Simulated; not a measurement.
# CuHg: a trial structure relaxed

Aim: relax CuHg from this start, CuPt (L1_1) type (R-3m, No. 166), and see where it ends.

Computed with an electronic-structure code (DFT PBE, scalar-relativistic, plane waves, PAW, unless a step's input says otherwise).

## 1. The system as given

The structure is trigonal, space group R-3m (No. 166). Conventional cell: a = 2.986 Å, b = 2.986 Å, c = 14.266 Å, α = 90.00°, β = 90.00°, γ = 120.00°. Cu (site symmetry -3m) has 6 Hg at 2.94 Å and 6 Cu at 2.99 Å as nearest neighbours. Hg (site symmetry -3m) has 6 Cu at 2.94 Å and 6 Hg at 2.99 Å as nearest neighbours.

Coordinates:

```
Cu Hg
1.0
     1.49290    0.86193    4.75518
    -1.49290    0.86193    4.75518
     0.00000   -1.72386    4.75518
Cu Hg
1 1
Direct
  0.00000 0.00000 0.00000
  0.50000 0.50000 0.50000
```

## 2. A first look at the start

File input.yaml:

```yaml
crystal:
  lattice:
    - [1.4929043492, 0.8619287279, 4.7551768159]
    - [-1.4929043492, 0.8619287279, 4.7551768159]
    - [0.0, -1.7238574557, 4.7551768159]
  atoms:
    - { symbol: Cu, position: [0.0, 0.0, 0.0] }
    - { symbol: Hg, position: [0.5, 0.5, 0.5] }
basis:
  ecutwfc: 420
kpoints:
  mp_grid: { grid: [6, 6, 6] }
hamiltonian:
  xc: pbe
scf:
  occupations: { method: gaussian, width: 0.1 }
  lower_state_search: "off"
output:
  forces: true
  stress: true
  eigenvalues: true
```

Command:

```bash
> dft run input.yaml --threads 1 --pin off --max-ram 2560MiB --backend cpu --events-out ev --progress --plain --runs-dir out
```

What it wrote, shortened:

```text
Warning: RAYON_NUM_THREADS=1 ignored (pool sized by the plan → 1); use --threads N
[...]
Pseudopotentials: kind: paw
Pseudopotential: Cu, paw, valence charge 19, recommended cutoff 420 eV (normal), Cu.paw
Pseudopotential: Hg, paw, valence charge 20, recommended cutoff 420 eV (normal), Hg.paw
Functional definition: PBE
[...]
Crystal: 2 atoms, lattice volume = 36.713 Å³
Basis set: ecut = 420 eV, 693 PW (Γ), FFT grids on a1−a3, a2−a3, a3, exchange–correlation on 40×40×72 points (8 copies of the dense FFT grid, shifted against one another)
Bands: 24, of which v1, the nominal top of the filled ones, is band 20 counted from 1 (19 counted from 0)
Symmetry: 12 space group operations
[...]
SCF iter   6: F=-20438.033107 eV  HF=-20438.033107 eV  |F-HF|=9.06e-10  |Δ(HF+E_count)|=   4.36e-8  Δρ=5.94e-6  dr2=6.64e-9  ethr=1.86e-10  ⟨swp⟩=3.4  Hψ=2775  notcnv=0
[...]
SCF converged after 6 iterations
Free energy (F): -20438.033107 eV
[...]
E sigma→0 (E₀):  -20438.030444 eV
Entropy (-TS):   -0.005326 eV (-2.663 meV/atom)
Fermi energy:    14.960915 eV
[...]
--- Forces (eV/Å), atoms counted from 1 ---
  atom   1  Cu    -0.00000000     0.00000000    -0.00000000
  atom   2  Hg    -0.00000000     0.00000000    -0.00000000
[...]
--- Stress (GPa, compression-positive) ---
       -2.795570      -0.000000      -0.000000
       -0.000000      -2.795570      -0.000000
       -0.000000      -0.000000      -5.883860
  P = ⅓ Tr σ = -3.8250 GPa (-38.250 kbar)
--- Band table (eV; the first three rows and the last of 32) ---
[... band rows left out ...]
[...]
```

It took 1.7 s on 1 thread of Arm Neoverse V1, shared host; peak memory 0.3 GiB.

Read-out: pressure -3.8 GPa, largest force 0.00 eV/Å, gap on this mesh none (metal). The gap decides the next run's mesh: 24×24×24 points.

[end of part 1 of 3]
